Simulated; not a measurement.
# AgCl (silver chloride) at HF/def2-QZVP (core potential)

Aim: the energy change on altering one bond length of AgCl (silver chloride) at HF/def2-QZVP (core potential), from 2 runs. 

The results are computed with an electronic-structure code.

### 1 The structure to begin with

AgCl: 2 atoms, total charge 0, spin state singlet. As SMILES, `[Cl][Ag]`. Geometry: relaxed at PBE0-D4/def2-TZVP.

Bond lengths: Cl1–Ag2 2.286 Å.

### 2 Energy and gradient at HF/def2-QZVP (core potential)

Contents of job.yaml:

```yaml
crystal:
  periodic: [false, false, false]
  atoms:
    - {symbol: Cl, position_ang: [0.987600, -0.377500, 0.491000]}
    - {symbol: Ag, position_ang: [-0.958100, 0.317400, -0.487000]}
basis:
  gaussian: {orbitals: def2-QZVP.json}
hamiltonian: {xc: hf}
accuracy: high
output: {forces: true, orbitals: {seedname: orbitals}}
```

The basis set def2-QZVP is read from a file made from the Basis Set Exchange's data (not shown).

Command:

```console
$ dft run job.yaml --threads 1 --pin off --max-ram 2610MiB --events-out events.jsonl --progress --plain --runs-dir runs
```

The program printed:

```text
Warning: RAYON_NUM_THREADS=1 ignored (pool sized by the plan → 1); use --threads N
Functional definition: HF
  name "HF"
  exchange = exact_x
  correlation = 0
1860 factors; integrals over basis functions are off by at most 3.5e-9 eV
mean field evaluation 1: about -16479.9980 eV, gradient 3.0e1 eV
mean field evaluation 2: about -16480.1353 eV, gradient 3.0e1 eV
mean field evaluation 4: about -16481.5511 eV, gradient 1.9e0 eV
mean field evaluation 8: about -16481.5977 eV, gradient 3.5e-1 eV
mean field evaluation 16: about -16481.5995 eV, gradient 1.6e-6 eV
mean field -16481.59952238 eV, -605.6876108180 hartree, gradient 3.9e-8 eV, S^2 0.000000; 0 other end points of the search recorded, 0 dependent functions left out
the calculation of the forces begins
reference -16481.59952238 eV, -605.6876108180 hartree; 18, 18 occupied and 124, 124 virtual orbitals, 1860 factors
Total energy: -16481.59952238 eV, -605.6876108180 hartree
Atom 0 at     0.987600    -0.377500     0.491000 Å, force     0.900139    -0.321482     0.452452 eV/Å
Atom 1 at    -0.958100     0.317400    -0.487000 Å, force    -0.900139     0.321482    -0.452452 eV/Å
Dipole moment:    -1.238990     0.442501    -0.622775 e Å
```

Run time: 7.8 s. Hardware: 1 thread of Arm Neoverse V2, shared host; peak memory 0.38 GiB.

### 3 The distorted shape, same level

Contents of job.yaml:

```yaml
crystal:
  periodic: [false, false, false]
  atoms:
    - {symbol: Cl, position_ang: [0.832926, -0.397226, 0.498355]}
    - {symbol: Ag, position_ang: [-0.907059, 0.302395, -0.467167]}
basis:
  gaussian: {orbitals: def2-QZVP.json}
hamiltonian: {xc: hf}
accuracy: high
output: {forces: true, orbitals: {seedname: orbitals}}
```

The basis set def2-QZVP is read from a file made from the Basis Set Exchange's data (not shown).

Command:

```console
$ dft run job.yaml --threads 1 --pin off --max-ram 2610MiB --events-out events.jsonl --progress --plain --runs-dir runs
```

The program printed:

```text
Warning: RAYON_NUM_THREADS=1 ignored (pool sized by the plan → 1); use --threads N
[... 4 set-up lines as earlier in the session ...]
1870 factors; integrals over basis functions are off by at most 3.9e-9 eV
mean field evaluation 1: about -16479.5397 eV, gradient 3.0e1 eV
mean field evaluation 2: about -16479.7354 eV, gradient 3.0e1 eV
mean field evaluation 4: about -16481.0963 eV, gradient 2.0e0 eV
mean field evaluation 8: about -16481.1451 eV, gradient 3.8e-1 eV
mean field evaluation 16: about -16481.1473 eV, gradient 2.0e-6 eV
mean field -16481.14730870 eV, -605.6709922717 hartree, gradient 5.1e-8 eV, S^2 0.000000; 0 other end points of the search recorded, 0 dependent functions left out
the calculation of the forces begins
reference -16481.14730870 eV, -605.6709922717 hartree; 18, 18 occupied and 124, 124 virtual orbitals, 1870 factors
Total energy: -16481.14730870 eV, -605.6709922717 hartree
Atom 0 at     0.832926    -0.397226     0.498355 Å, force     3.661557    -1.472255     2.031807 eV/Å
Atom 1 at    -0.907059     0.302395    -0.467167 Å, force    -3.661557     1.472255    -2.031807 eV/Å
Dipole moment:    -1.076368     0.432791    -0.597279 e Å
```

It took 8.4 s on 1 thread of Arm Neoverse V2, shared host; peak memory 0.38 GiB.

### 4 Summary of results

At HF/def2-QZVP (core potential):

```
                                                           quantity          value
                                          first shape: total energy  -605.68761 Eh
                                         first shape: dipole moment         6.99 D
                                           first shape: HOMO energy      -10.42 eV
                                           first shape: LUMO energy       -0.53 eV
                                         first shape: HOMO–LUMO gap        9.89 eV
                              first shape: largest force on an atom     1.058 eV/Å
                                      distorted shape: total energy  -605.67099 Eh
                                     distorted shape: dipole moment         6.27 D
                                       distorted shape: HOMO energy      -10.56 eV
                                       distorted shape: LUMO energy       -0.35 eV
                                     distorted shape: HOMO–LUMO gap       10.21 eV
                          distorted shape: largest force on an atom     4.439 eV/Å
energy change with the Cl1–Ag2 bond shortened from 2.286 to 2.109 Å       0.452 eV
```

What this shows: With the Cl1–Ag2 bond shortened from 2.286 to 2.109 Å the energy rises by 0.45 eV (10.4 kcal/mol). The first shape isn't relaxed at this level, so the change isn't measured from a minimum. The largest force (first shape) is 1.06 eV/Å: the shape isn't a stationary point for this species at this level.
